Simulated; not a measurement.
# MgS: how the settings move a single-point run

Aim: see which settings change the result for MgS, by how much, and at what cost. The cell is built on a prototype (CsCl type) and needn't be the phase found in nature.

Program: an electronic-structure code. Level of theory: reference: DFT, PBEsol, plane waves, PAW. These are calculated values, not measurements.

3 further runs of the same task are left out: 1 for a known fault of the program, 2 that didn't finish.

### Step 1. The starting structure

The structure is cubic, space group Pm-3m (No. 221). Conventional cell: a = 3.263 Å, b = 3.263 Å, c = 3.263 Å, α = 90.00°, β = 90.00°, γ = 90.00°. Around Mg (site symmetry m-3m) lie 8 S at 2.83 Å. S (site symmetry m-3m) has 8 Mg at 2.83 Å as nearest neighbours.

Structure file:

```cif
data_structure
_symmetry_space_group_name_H-M 'Pm-3m'
_symmetry_Int_Tables_number 221
_cell_length_a 3.2628
_cell_length_b 3.2628
_cell_length_c 3.2628
_cell_angle_alpha 90.000
_cell_angle_beta 90.000
_cell_angle_gamma 90.000
_cell_volume 34.74
loop_
_atom_site_label
_atom_site_type_symbol
_atom_site_symmetry_multiplicity
_atom_site_Wyckoff_symbol
_atom_site_fract_x
_atom_site_fract_y
_atom_site_fract_z
_atom_site_occupancy
Mg1 Mg 1 a 0.00000 0.00000 0.00000 1
S1 S 1 b 0.50000 0.50000 0.50000 1
```

### Step 2. The reference run

File input.yaml:

```yaml
crystal:
  lattice:
    - [3.2628174072, 0.0, 0.0]
    - [0.0, 3.2628174072, 0.0]
    - [0.0, 0.0, 3.2628174072]
  atoms:
    - { symbol: Mg, position: [0.0, 0.0, 0.0] }
    - { symbol: S, position: [0.5, 0.5, 0.5] }
kpoints:
  mp_grid: { grid: [6, 6, 6] }
hamiltonian:
  xc: pbesol
scf:
  occupations: { method: fermi_dirac, width: 0.02 }
  n_extra_bands: 4
output:
  forces: true
  stress: true
  eigenvalues: true
```

Run with:

```
> dft run input.yaml --threads 4 --pin off --max-ram 3686MiB --backend cpu --events-out ev --progress --plain --runs-dir out
```

From the output:

```text
[...]
Basis set: ecut = 420 eV, 691 PW (Γ), exchange–correlation on 48×48×48 points (8 copies of the dense FFT grid, shifted against one another)
[...]
k-points: 20 of 216
[...]
SCF iter   1: F=—  HF=-2798.714596 eV  |F-HF|=—  |Δ(HF+E_count)|=         —  Δρ=2.82e-3  dr2=3.24e-3  ethr=1.77e-3  ⟨swp⟩=6.5  Hψ=1462  notcnv=0
preconditioner: auto → none  [insulator: Δε(μ)=0.208 eV  Ē_g=11.040 eV  σ=0.020 eV  W_gap=0.51  n_scr=6 (ndim 8)  ℏωp=17.8 eV  f_vac=0.000  D(μ)=1.42/eV (n_scr^D=6)  ε∞_Penn≈3.6]
SCF iter   2: F=—  HF=-2798.712486 eV  |F-HF|=—  |Δ(HF+E_count)|=   2.11e-3  Δρ=9.67e-4  dr2=3.03e-4  ethr=2.02e-5  ⟨swp⟩=2.1  Hψ=561  notcnv=0
[...]
SCF iter   7: F=—  HF=-2798.712462 eV  |F-HF|=—  |Δ(HF+E_count)|=   2.53e-6  Δρ=3.01e-5  dr2=6.26e-7  ethr=6.66e-8  ⟨swp⟩=1.4  Hψ=265  notcnv=0
SCF iter   8: F=-2798.712462 eV  HF=-2798.712462 eV  |F-HF|=9.08e-9  |Δ(HF+E_count)|=   1.34e-7  Δρ=4.21e-6  dr2=1.20e-8  ethr=6.25e-10  ⟨swp⟩=3.3  Hψ=840  notcnv=0
[...]
SCF converged after 8 iterations
Free energy (F): -2798.712462 eV
[...]
E sigma→0 (E₀):  -2798.711477 eV
[...]
Fermi energy:    8.001553 eV
[...]
  P = ⅓ Tr σ = -1.6039 GPa (-16.039 kbar)
[...]
```

It took 0.36 s on 4 threads of Arm Neoverse V1, shared host; peak memory 0.27 GiB.

### Step 3. Changed: ecutwfc 200

Edit input.yaml of step 2 so:

```diff
@@ -19 +19,3 @@
   eigenvalues: true
+basis:
+  ecutwfc: 200
```

Run with:

```
> dft run input.yaml --threads 4 --pin off --max-ram 3686MiB --backend cpu --events-out ev --progress --plain --runs-dir out
```

What it wrote (excerpt; [...] marks lines left out):

```text
Warning: basis.ecutwfc = 200 eV is below the records' recommended 420 eV, and the density's cutoff is lower with it unless basis.ecutrho_ratio is high enough to keep the records' density cutoff: compare with a run at a higher cutoff
Warning: RAYON_NUM_THREADS=4 ignored (pool sized by the plan → 4); use --threads N
scf.n_extra_bands = 4 over 8 filled bands (N_el = 16.0): the run solves 12 bands
[...]
Pseudopotentials: kind: paw
Pseudopotential: Mg, paw, valence charge 10, recommended cutoff 420 eV (normal), Mg.paw
Pseudopotential: S, paw, valence charge 6, recommended cutoff 420 eV (normal), S.paw
Functional definition: PBEsol
[...]
Crystal: 2 atoms, lattice volume = 34.736 Å³
Basis set: ecut = 200 eV, 251 PW (Γ), exchange–correlation on 32×32×32 points (8 copies of the dense FFT grid, shifted against one another)
Bands: 12, of which v1, the nominal top of the filled ones, is band 8 counted from 1 (7 counted from 0)
Symmetry: 48 space group operations
Space group: Pm-3m (ITA 221), of the structure as read, at distance tolerance 3.3e-5 Å
k-points: 20 of 216
[...]
SCF iter   1: F=—  HF=-2796.705837 eV  |F-HF|=—  |Δ(HF+E_count)|=         —  Δρ=2.20e-2  dr2=4.79e-2  ethr=1.77e-3  ⟨swp⟩=5.8  Hψ=1257  notcnv=0
[...]
SCF iter   6: F=-2796.642508 eV  HF=-2796.642508 eV  |F-HF|=3.06e-9  |Δ(HF+E_count)|=   3.59e-7  Δρ=3.85e-6  dr2=2.19e-9  ethr=6.25e-10  ⟨swp⟩=2.5  Hψ=802  notcnv=0
[...]
SCF converged after 6 iterations
Free energy (F): -2796.642508 eV
[...]
E sigma→0 (E₀):  -2796.641450 eV
Entropy (-TS):   -0.002116 eV (-1.058 meV/atom)
Fermi energy:    8.020427 eV
[...]
--- Forces (eV/Å), atoms counted from 1 ---
  atom   1  Mg    -0.00000000     0.00000000    -0.00000000
  atom   2  S      0.00000000     0.00000000     0.00000000
[...]
--- Stress (GPa, compression-positive) ---
       -1.728781       0.000000       0.000000
        0.000000      -1.728781       0.000000
        0.000000       0.000000      -1.728781
  P = ⅓ Tr σ = -1.7288 GPa (-17.288 kbar)
--- Band table (eV; the first three rows and the last of 20) ---
  k-point 0: bands = ["-69.1829", "-36.0872", "-36.0872", "-36.0872", "-5.9396", "6.7187", "6.7187", "6.7187", "8.8939", "12.4067", "12.4067", "20.5792"]
[...]
```

Run time: 0.26 s. Hardware: 4 threads of Arm Neoverse V1, shared host; peak memory 0.24 GiB.

Changing the cutoff moves the energy by +1.03 eV/atom. The lower cutoff gives the higher energy: the smaller basis describes the state less well. The log warns that the cutoff is under what these potentials recommend, so the shift is basis error.

### Step 4. The same system, input altered

Edit input.yaml of step 2 so:

```diff
@@ -13,3 +13,3 @@
 scf:
-  occupations: { method: fermi_dirac, width: 0.02 }
+  occupations: { method: fixed }
   n_extra_bands: 4
```

Run with:

```
> dft run input.yaml --threads 4 --pin off --max-ram 3686MiB --backend cpu --events-out ev --progress --plain --runs-dir out
```

What it wrote (excerpt; [...] marks lines left out):

```text
Warning: RAYON_NUM_THREADS=4 ignored (pool sized by the plan → 4); use --threads N
scf.n_extra_bands = 4 over 8 filled bands (N_el = 16.0): the run solves 12 bands
[...]
[... 4 set-up lines as earlier in the session ...]
[...]
Crystal: 2 atoms, lattice volume = 34.736 Å³
Basis set: ecut = 420 eV, 691 PW (Γ), exchange–correlation on 48×48×48 points (8 copies of the dense FFT grid, shifted against one another)
Bands: 12, of which v1, the nominal top of the filled ones, is band 8 counted from 1 (7 counted from 0)
[... 2 set-up lines as earlier in the session ...]
k-points: 20 of 216
[...]
SCF iter   1: F=—  HF=-2798.708128 eV  |F-HF|=—  |Δ(HF+E_count)|=         —  Δρ=2.11e-3  dr2=1.51e-3  ethr=1.77e-3  ⟨swp⟩=4.9  Hψ=1268  notcnv=0  defer=27
[...]
SCF iter   6: F=-2798.707223 eV  HF=-2798.707223 eV  |F-HF|=3.66e-8  |Δ(HF+E_count)|=   7.72e-8  Δρ=8.69e-6  dr2=4.97e-8  ethr=6.25e-10  ⟨swp⟩=6.0  Hψ=1083  notcnv=0
[...]
SCF converged after 6 iterations
Free energy (F): -2798.707223 eV
[...]
E sigma→0 (E₀):  -2798.707223 eV
Fermi energy:    8.065695 eV
[...]
--- Forces (eV/Å), atoms counted from 1 ---
  atom   1  Mg    -0.00000000    -0.00000000    -0.00000000
  atom   2  S      0.00000000    -0.00000000     0.00000000
[...]
--- Stress (GPa, compression-positive) ---
       -1.114875      -0.000000       0.000000
        0.000000      -1.114875       0.000000
        0.000000       0.000000      -1.114875
  P = ⅓ Tr σ = -1.1149 GPa (-11.149 kbar)
--- Band table (eV; the first three rows and the last of 20) ---
  k-point 0: bands = ["-68.3039", "-35.2377", "-35.2377", "-35.2377", "-5.9166", "6.7782", "6.7782", "6.7782", "8.8846", "12.3346", "12.3346", "20.5704"]
[...]
```

Wall time 0.38 s (4 threads of Arm Neoverse V1, shared host); peak memory 0.26 GiB.

### Step 5. Checking the result

The run converged and reported no error, with warnings (band overlap at count, metallic iterate). That alone doesn't make the input a sound one.

In the input, scf.occupations.method is fixed; scf.occupations.width is missing. The risk: fixed occupations where they can't hold. The run converged, but that does not make its result sound.

To undo it: set scf.occupations.method to fermi_dirac and scf.occupations.width to 0.02.

Changing the smearing moves the energy by +2.1 meV/atom (σ→0 values), and the pressure goes from -1.6 to -1.1 GPa. Cost: 6 SCF cycles against 8.

### Step 6. Variant: occupations.method gaussian, occupations.width 0.001

Edit input.yaml of step 2 so:

```diff
@@ -13,3 +13,3 @@
 scf:
-  occupations: { method: fermi_dirac, width: 0.02 }
+  occupations: { method: gaussian, width: 0.001 }
   n_extra_bands: 4
```

Run with:

```
> dft run input.yaml --threads 4 --pin off --max-ram 3686MiB --backend cpu --events-out ev --progress --plain --runs-dir out
```

What it wrote (excerpt; [...] marks lines left out):

```text
Warning: RAYON_NUM_THREADS=4 ignored (pool sized by the plan → 4); use --threads N
scf.n_extra_bands = 4 over 8 filled bands (N_el = 16.0): the run solves 12 bands
[...]
[... 4 set-up lines as earlier in the session ...]
[...]
Crystal: 2 atoms, lattice volume = 34.736 Å³
Basis set: ecut = 420 eV, 691 PW (Γ), exchange–correlation on 48×48×48 points (8 copies of the dense FFT grid, shifted against one another)
Bands: 12, of which v1, the nominal top of the filled ones, is band 8 counted from 1 (7 counted from 0)
[... 2 set-up lines as earlier in the session ...]
k-points: 20 of 216
[...]
SCF iter   1: F=—  HF=-2798.713075 eV  |F-HF|=—  |Δ(HF+E_count)|=         —  Δρ=2.85e-3  dr2=3.33e-3  ethr=1.77e-3  ⟨swp⟩=6.5  Hψ=1464  notcnv=0
[...]
SCF iter   6: F=-2798.710713 eV  HF=-2798.710713 eV  |F-HF|=8.71e-9  |Δ(HF+E_count)|=   3.83e-8  Δρ=6.62e-6  dr2=2.04e-8  ethr=6.25e-10  ⟨swp⟩=4.5  Hψ=868  notcnv=0
[...]
SCF converged after 6 iterations
Free energy (F): -2798.710713 eV
[...]
E sigma→0 (E₀):  -2798.710697 eV
Entropy (-TS):   -0.000031 eV (-0.016 meV/atom)
Fermi energy:    7.984525 eV
[...]
--- Forces (eV/Å), atoms counted from 1 ---
  atom   1  Mg    -0.00000000     0.00000000     0.00000000
  atom   2  S      0.00000000     0.00000000    -0.00000000
[...]
--- Stress (GPa, compression-positive) ---
       -1.684153       0.000000       0.000000
        0.000000      -1.684153       0.000000
        0.000000       0.000000      -1.684153
  P = ⅓ Tr σ = -1.6842 GPa (-16.842 kbar)
--- Band table (eV; the first three rows and the last of 20) ---
  k-point 0: bands = ["-68.2017", "-35.1362", "-35.1362", "-35.1362", "-5.9839", "6.7114", "6.7114", "6.7114", "8.8674", "12.3164", "12.3164", "20.5640"]
[...]
```

Run time: 0.35 s. Hardware: 4 threads of Arm Neoverse V1, shared host; peak memory 0.26 GiB.

Changing the smearing hardly moves the energy: +0.4 meV/atom. Cost: 6 SCF cycles against 8.

### Step 7. Changing settings: ecutwfc 350

Edit input.yaml of step 2 so:

```diff
@@ -19 +19,3 @@
   eigenvalues: true
+basis:
+  ecutwfc: 350
```

Run with:

```
> dft run input.yaml --threads 4 --pin off --max-ram 3686MiB --backend cpu --events-out ev --progress --plain --runs-dir out
```

What it wrote (excerpt; [...] marks lines left out):

```text
Warning: basis.ecutwfc = 350 eV is below the records' recommended 420 eV, and the density's cutoff is lower with it unless basis.ecutrho_ratio is high enough to keep the records' density cutoff: compare with a run at a higher cutoff
Warning: RAYON_NUM_THREADS=4 ignored (pool sized by the plan → 4); use --threads N
scf.n_extra_bands = 4 over 8 filled bands (N_el = 16.0): the run solves 12 bands
[...]
[... 4 set-up lines as earlier in the session ...]
[...]
Crystal: 2 atoms, lattice volume = 34.736 Å³
Basis set: ecut = 350 eV, 485 PW (Γ), exchange–correlation on 40×40×40 points (8 copies of the dense FFT grid, shifted against one another)
Bands: 12, of which v1, the nominal top of the filled ones, is band 8 counted from 1 (7 counted from 0)
[... 2 set-up lines as earlier in the session ...]
k-points: 20 of 216
[...]
SCF iter   1: F=—  HF=-2798.712128 eV  |F-HF|=—  |Δ(HF+E_count)|=         —  Δρ=2.85e-3  dr2=3.27e-3  ethr=1.77e-3  ⟨swp⟩=6.7  Hψ=1460  notcnv=0
[...]
SCF iter   8: F=-2798.709928 eV  HF=-2798.709928 eV  |F-HF|=1.07e-8  |Δ(HF+E_count)|=   1.78e-7  Δρ=4.56e-6  dr2=1.40e-8  ethr=6.25e-10  ⟨swp⟩=3.2  Hψ=844  notcnv=0
[...]
SCF converged after 8 iterations
Free energy (F): -2798.709928 eV
[...]
E sigma→0 (E₀):  -2798.708940 eV
Entropy (-TS):   -0.001975 eV (-0.988 meV/atom)
Fermi energy:    8.002043 eV
[...]
--- Forces (eV/Å), atoms counted from 1 ---
  atom   1  Mg    -0.00000000     0.00000000     0.00000000
  atom   2  S      0.00000000     0.00000000     0.00000000
[...]
--- Stress (GPa, compression-positive) ---
       -1.589785       0.000000       0.000000
        0.000000      -1.589785       0.000000
        0.000000       0.000000      -1.589785
  P = ⅓ Tr σ = -1.5898 GPa (-15.898 kbar)
--- Band table (eV; the first three rows and the last of 20) ---
  k-point 0: bands = ["-68.2201", "-35.1546", "-35.1546", "-35.1546", "-5.9736", "6.7211", "6.7211", "6.7211", "8.8709", "12.3230", "12.3230", "20.5679"]
[...]
```

It took 0.33 s on 4 threads of Arm Neoverse V1, shared host; peak memory 0.26 GiB.

Changing the cutoff moves the energy by +1.3 meV/atom. The lower cutoff gives the higher energy: the smaller basis describes the state less well. The log warns that the cutoff is under what these potentials recommend, so the shift is basis error.

### Step 8. Changed: xc r2scan

Edit input.yaml of step 2 so:

```diff
@@ -11,3 +11,3 @@
 hamiltonian:
-  xc: pbesol
+  xc: r2scan
 scf:
```

Run with:

```
> dft run input.yaml --threads 4 --pin off --max-ram 3686MiB --backend cpu --events-out ev --progress --plain --runs-dir out
```

What it wrote (excerpt; [...] marks lines left out):

```text
Warning: RAYON_NUM_THREADS=4 ignored (pool sized by the plan → 4); use --threads N
scf.n_extra_bands = 4 over 8 filled bands (N_el = 16.0): the run solves 12 bands
[...]
[... 1 set-up line as earlier in the session ...]
Pseudopotential: Mg, paw, valence charge 10, recommended cutoff 500 eV (meta_gga), Mg.paw
Pseudopotential: S, paw, valence charge 6, recommended cutoff 500 eV (meta_gga), S.paw
Functional definition: r2SCAN
[...]
Crystal: 2 atoms, lattice volume = 34.736 Å³
Basis set: ecut = 500 eV, 895 PW (Γ), exchange–correlation on 96×96×96 points (64 copies of the dense FFT grid, shifted against one another)
Bands: 12, of which v1, the nominal top of the filled ones, is band 8 counted from 1 (7 counted from 0)
[... 2 set-up lines as earlier in the session ...]
k-points: 20 of 216
[...]
SCF iter   1: F=—  HF=-2834.096676 eV  |F-HF|=—  |Δ(HF+E_count)|=         —  Δρ=8.89e-3  dr2=2.85e-2  dr2_τ=7.18e-3  ethr=1.77e-3  ⟨swp⟩=6.4  Hψ=1528  notcnv=0
[...]
SCF iter   6: F=-2834.159239 eV  HF=-2834.159239 eV  |F-HF|=1.35e-9  |Δ(HF+E_count)|=   4.39e-7  Δρ=5.81e-6  dr2=8.98e-9  dr2_τ=8.07e-10  ethr=6.25e-10  ⟨swp⟩=5.3  Hψ=1103  notcnv=0
[...]
SCF converged after 6 iterations
Free energy (F): -2834.159239 eV
[...]
E sigma→0 (E₀):  -2834.159103 eV
Entropy (-TS):   -0.000272 eV (-0.136 meV/atom)
Fermi energy:    8.153293 eV
[...]
--- Forces (eV/Å), atoms counted from 1 ---
  atom   1  Mg    -0.00000000     0.00000000     0.00000000
  atom   2  S      0.00000000     0.00000000    -0.00000000
[...]
--- Stress (GPa, compression-positive) ---
       -0.107959       0.000000       0.000000
        0.000000      -0.107959       0.000000
        0.000000       0.000000      -0.107959
  P = ⅓ Tr σ = -0.1080 GPa (-1.080 kbar)
--- Band table (eV; the first three rows and the last of 20) ---
  k-point 0: bands = ["-71.7998", "-36.8913", "-36.8913", "-36.8913", "-6.5712", "6.6569", "6.6569", "6.6569", "9.6758", "12.9142", "12.9142", "21.6798"]
[...]
```

It took 0.64 s on 4 threads of Arm Neoverse V1, shared host; peak memory 0.33 GiB.

Total energies don't compare across a change of functional; the pressure goes from -1.6 to -0.1 GPa and the mesh shows a spacing of 0.11 eV at the Fermi level, which on a coarse mesh need not be a gap. At this fixed cell a higher pressure means that this functional prefers a larger volume than the reference.

### Step 9. Changed: preconditioner kerker

Edit input.yaml of step 2 so:

```diff
@@ -15,2 +15,3 @@
   n_extra_bands: 4
+  mixing: { preconditioner: kerker }
 output:
```

Run with:

```
> dft run input.yaml --threads 4 --pin off --max-ram 3686MiB --backend cpu --events-out ev --progress --plain --runs-dir out
```

What it wrote (excerpt; [...] marks lines left out):

```text
Warning: RAYON_NUM_THREADS=4 ignored (pool sized by the plan → 4); use --threads N
scf.n_extra_bands = 4 over 8 filled bands (N_el = 16.0): the run solves 12 bands
[...]
[... 4 set-up lines as earlier in the session ...]
[...]
Crystal: 2 atoms, lattice volume = 34.736 Å³
Basis set: ecut = 420 eV, 691 PW (Γ), exchange–correlation on 48×48×48 points (8 copies of the dense FFT grid, shifted against one another)
Bands: 12, of which v1, the nominal top of the filled ones, is band 8 counted from 1 (7 counted from 0)
[... 2 set-up lines as earlier in the session ...]
k-points: 20 of 216
[...]
SCF iter   1: F=—  HF=-2798.714596 eV  |F-HF|=—  |Δ(HF+E_count)|=         —  Δρ=2.82e-3  dr2=3.24e-3  ethr=1.77e-3  ⟨swp⟩=6.5  Hψ=1462  notcnv=0
[...]
SCF iter   6: F=-2798.712462 eV  HF=-2798.712462 eV  |F-HF|=2.55e-8  |Δ(HF+E_count)|=   3.58e-6  Δρ=1.52e-5  dr2=9.42e-8  ethr=6.25e-10  ⟨swp⟩=4.0  Hψ=932  notcnv=0
[...]
SCF converged after 6 iterations
Free energy (F): -2798.712462 eV
[...]
E sigma→0 (E₀):  -2798.711477 eV
Entropy (-TS):   -0.001970 eV (-0.985 meV/atom)
Fermi energy:    8.001504 eV
[...]
--- Forces (eV/Å), atoms counted from 1 ---
  atom   1  Mg    -0.00000000    -0.00000000    -0.00000000
  atom   2  S      0.00000000     0.00000000    -0.00000000
[...]
--- Stress (GPa, compression-positive) ---
       -1.604201       0.000000       0.000000
        0.000000      -1.604201       0.000000
        0.000000       0.000000      -1.604201
  P = ⅓ Tr σ = -1.6042 GPa (-16.042 kbar)
--- Band table (eV; the first three rows and the last of 20) ---
  k-point 0: bands = ["-68.2168", "-35.1512", "-35.1512", "-35.1512", "-5.9745", "6.7207", "6.7207", "6.7207", "8.8696", "12.3189", "12.3189", "20.5647"]
[...]
```

It took 0.35 s on 4 threads of Arm Neoverse V1, shared host; peak memory 0.26 GiB.

Same state: the changed mixing leaves the energy within 0.5 meV/atom. Cost: 6 SCF cycles against 8.

### Step 10. Side by side

```tsv
run	ending	energy change	pressure (GPa)	gap (eV)	force (eV/Å)	cycles	time
reference	converged	0	-1.6	0.00	0.00	8	0.36 s
1: ecutwfc 200	converged	+1.03 eV/atom	-1.7	0.00	0.00	6	0.26 s
2: occupations.method fixed, width left out	converged	+2.1 meV/atom (σ→0)	-1.1	0.00	0.00	6	0.38 s
3: occupations.method gaussian, occupations.width 0.001	converged	+0.4 meV/atom (σ→0)	-1.7	0.00	0.00	6	0.35 s
4: ecutwfc 350	converged	+1.3 meV/atom	-1.6	0.00	0.00	8	0.33 s
5: xc r2scan	converged	not comparable	-0.1	0.11	0.00	6	0.64 s
6: preconditioner kerker	converged	0.0 meV/atom	-1.6	0.00	0.00	6	0.35 s
```

Residual by cycle in the longest SCF loop of each run; runs are numbered as in the table. The quantity is the density residual dr2, in eV.

```tsv
cycle	reference	run 1	run 2	run 3	run 4	run 5	run 6
1	0.00324	0.0479	0.00151	0.00333	0.00327	0.0285	0.00324
2	3.0e-4	0.00407	7.3e-4	5.8e-4	2.9e-4	0.00383	0.00269
3	1.4e-4	0.00249	5.7e-5	2.0e-4	1.3e-4	1.7e-4	7.8e-4
4	5.7e-5	8.2e-6	3.7e-6	7.7e-6	7.6e-5	4.1e-6	1.0e-5
5	3.9e-5	3.2e-6	3.1e-7	3.7e-7	4.9e-5	1.9e-7	1.5e-5
6	1.1e-5	2.2e-9	5.0e-8	2.0e-8	1.2e-5	9.0e-9	9.4e-8
7	6.3e-7	-	-	-	8.1e-7	-	-
8	1.2e-8	-	-	-	1.4e-8	-	-
```

What this shows: Run 2 forced a fixed filling on bands that overlap, as the log warns, so it is not on the ground state. Runs 1 and 4 ran under the cutoff that the potentials recommend, as the log warns, so basis error is mixed into their values, and swamps them where the cutoff is far short.
